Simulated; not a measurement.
**CHBClNSi: geometry optimisation**

Aim: relax CHBClNSi at this level.

Computed with an electronic-structure code. Level: RKS PBE-D4/def2-SVP.

## Step 1: Where the work starts

6 atoms, charge 0, spin multiplicity 1.

Atoms are counted from 1 here; the program's logs count them from 0.

Bond lengths: C1–Si2 1.668 Å, C1–H6 1.101 Å, Si2–N3 1.690 Å, N3–B4 1.274 Å, B4–Cl5 1.691 Å. Angles: Si2–C1–H6 137.1°, C1–Si2–N3 137.6°, Si2–N3–B4 171.5°, N3–B4–Cl5 179.5°.

As a file:

```xyz
6
charge 0, multiplicity 1
C    -0.6051   -1.3531    1.8140
Si    0.3642   -0.6369    0.6611
N     0.1869    0.4605   -0.6115
B     0.2391    1.2646   -1.5980
Cl    0.2950    2.3344   -2.9067
H    -0.4803   -2.0696    2.6410
```

## Step 2: Relaxation

File input.yaml:

```yaml
crystal:
  periodic: [false, false, false]
  atoms:
    - { symbol: C, position_ang: [-0.605052, -1.353053, 1.814043] }
    - { symbol: Si, position_ang: [0.364239, -0.636879, 0.6611] }
    - { symbol: "N", position_ang: [0.186931, 0.460524, -0.611466] }
    - { symbol: B, position_ang: [0.239141, 1.264585, -1.598044] }
    - { symbol: Cl, position_ang: [0.29503, 2.334418, -2.906682] }
    - { symbol: H, position_ang: [-0.480289, -2.069597, 2.641049] }
basis:
  gaussian: { orbitals: def2-SVP }
hamiltonian:
  xc: pbe
  dispersion: d4
output:
  forces: true
relax:
  f_tol: 0.003
  max_steps: 120
```

Run with:

```
$ dft run input.yaml --threads 1 --pin off --max-ram 2560MiB --backend cpu --events-out ev --progress --plain --runs-dir out
```

Standard output:

```text
Warning: RAYON_NUM_THREADS=1 ignored (pool sized by the plan → 1); use --threads N
The last accepted step is kept in <dir> (removed where the run ends without a failure and the disk answers)
Engine: dft, aarch64-unknown-linux-gnu
Functional definition: PBE
  parameter kappa = 0.804
  parameter beta = 0.06672455060314922
  exchange = pbe_x(kappa = kappa, mu = beta*pi^2/3)
  correlation = pbe_c(beta = beta)
933 factors; their error is unknown
mean field evaluation 1: about -23570.3972 eV, gradient 9.7e1 eV
mean field evaluation 2: about -23461.9318 eV, gradient 1.8e2 eV
mean field evaluation 4: about -23592.0260 eV, gradient 3.6e1 eV
mean field evaluation 8: about -23595.7328 eV, gradient 6.2e-1 eV
mean field evaluation 16: about -23595.6790 eV, gradient 1.4e-3 eV
mean field -23595.67904198 eV, -867.1252110670 hartree, gradient 1.2e-5 eV, S^2 0.000000; 0 other end points of the search recorded, 0 dependent functions left out
the calculation of the forces begins
reference -23595.67907446 eV, -867.1252122608 hartree; 25, 25 occupied and 58, 58 virtual orbitals, 933 factors
relax step   1: F+E_penalty+E_count = -23595.84581717 eV  Δ(F+E_penalty+E_count) = +0.000e0 eV  max|allowed force component| = 2.681e-2 eV/Å  Δτ_max = 0.0000 Å  (30 SCF iters, accepted)
these checks for a lower state are left out or cut short: starts, cluster_reference, orbital_swaps, neighbouring_geometries, increment
933 factors; their error is unknown
mean field -23595.67908652 eV, -867.1252127037 hartree, gradient 7.5e-5 eV, S^2 0.000000; 0 other end points of the search recorded, 0 dependent functions left out
the calculation of the forces begins
reference -23595.67911900 eV, -867.1252138975 hartree; 25, 25 occupied and 58, 58 virtual orbitals, 933 factors
relax step   2: F+E_penalty+E_count = -23595.84584083 eV  Δ(F+E_penalty+E_count) = -2.366e-5 eV  max|allowed force component| = 6.844e-3 eV/Å  Δτ_max = 0.0007 Å  (20 SCF iters, accepted)
these checks for a lower state are left out or cut short: starts, cluster_reference, orbital_swaps, neighbouring_geometries, increment
933 factors; their error is unknown
mean field -23595.67910450 eV, -867.1252133647 hartree, gradient 3.5e-5 eV, S^2 0.000000; 0 other end points of the search recorded, 0 dependent functions left out
the calculation of the forces begins
reference -23595.67913699 eV, -867.1252145586 hartree; 25, 25 occupied and 58, 58 virtual orbitals, 933 factors
relax step   3: F+E_penalty+E_count = -23595.84584533 eV  Δ(F+E_penalty+E_count) = -4.502e-6 eV  max|allowed force component| = 3.954e-3 eV/Å  Δτ_max = 0.0004 Å  (20 SCF iters, accepted)
these checks for a lower state are left out or cut short: starts, cluster_reference, orbital_swaps, neighbouring_geometries, increment
933 factors; their error is unknown
mean field evaluation 32: about -23595.6791 eV, gradient 1.0e-5 eV
mean field -23595.67910683 eV, -867.1252134502 hartree, gradient 1.6e-5 eV, S^2 0.000000; 0 other end points of the search recorded, 0 dependent functions left out
the calculation of the forces begins
reference -23595.67913932 eV, -867.1252146441 hartree; 25, 25 occupied and 58, 58 virtual orbitals, 933 factors
relax step   4: F+E_penalty+E_count = -23595.84584619 eV  Δ(F+E_penalty+E_count) = -8.632e-7 eV  max|allowed force component| = 2.989e-3 eV/Å  Δτ_max = 0.0002 Å  (19 SCF iters, accepted)
933 factors; their error is unknown
mean field -23595.67910683 eV, -867.1252134502 hartree, gradient 1.6e-5 eV, S^2 0.000000; 1 other end points of the search recorded, 0 dependent functions left out
the calculation of the forces begins
reference -23595.67913932 eV, -867.1252146441 hartree; 25, 25 occupied and 58, 58 virtual orbitals, 933 factors
Total energy: -23595.84587868 eV, -867.1313422027 hartree
Atom 0 at    -0.605015    -1.353916     1.814497 Å, force     0.000724     0.001249    -0.001657 eV/Å
Atom 1 at     0.363990    -0.637246     0.661399 Å, force    -0.000052     0.000461    -0.000483 eV/Å
Atom 2 at     0.186909     0.460697    -0.611759 Å, force    -0.002653     0.000030     0.000660 eV/Å
Atom 3 at     0.239800     1.264899    -1.598586 Å, force     0.002989    -0.001164     0.000534 eV/Å
Atom 4 at     0.294729     2.334864    -2.906939 Å, force    -0.000929     0.000248    -0.000014 eV/Å
Atom 5 at    -0.480413    -2.069300     2.641388 Å, force    -0.000080    -0.000825     0.000960 eV/Å
Dipole moment:     0.236913     0.350702    -0.493819 e Å
```

It took 11 s on 1 thread of Arm Neoverse V1, shared host; peak memory 0.17 GiB.

Step by step:

| step | energy from step 1 (eV) | largest force component (eV/Å) |
| --- | --- | --- |
| 1 | 0.0000 | 0.0268 |
| 2 | 0.0000 | 0.0068 |
| 3 | 0.0000 | 0.0040 |
| 4 | 0.0000 | 0.0030 |

Bond lengths before and after, largest changes first:

| bond | before (Å) | after (Å) | change (Å) |
| --- | --- | --- | --- |
| C1–H6 | 1.101 | 1.100 | -0.001 |
| Si2–N3 | 1.690 | 1.690 | +0.001 |
| N3–B4 | 1.274 | 1.274 | +0.000 |
| B4–Cl5 | 1.691 | 1.691 | -0.000 |
| C1–Si2 | 1.668 | 1.668 | +0.000 |

## Step 3: What came out

```
             quantity      value
        energy gained  0.0000 eV
root mean square move    0.001 Å
        dipole moment     3.12 D
```

Bond lengths: C1–Si2 1.668 Å, C1–H6 1.100 Å, Si2–N3 1.690 Å, N3–B4 1.274 Å, B4–Cl5 1.691 Å. Angles: Si2–C1–H6 137.1°, C1–Si2–N3 137.6°, Si2–N3–B4 171.5°, N3–B4–Cl5 179.5°. No frequencies were computed here.
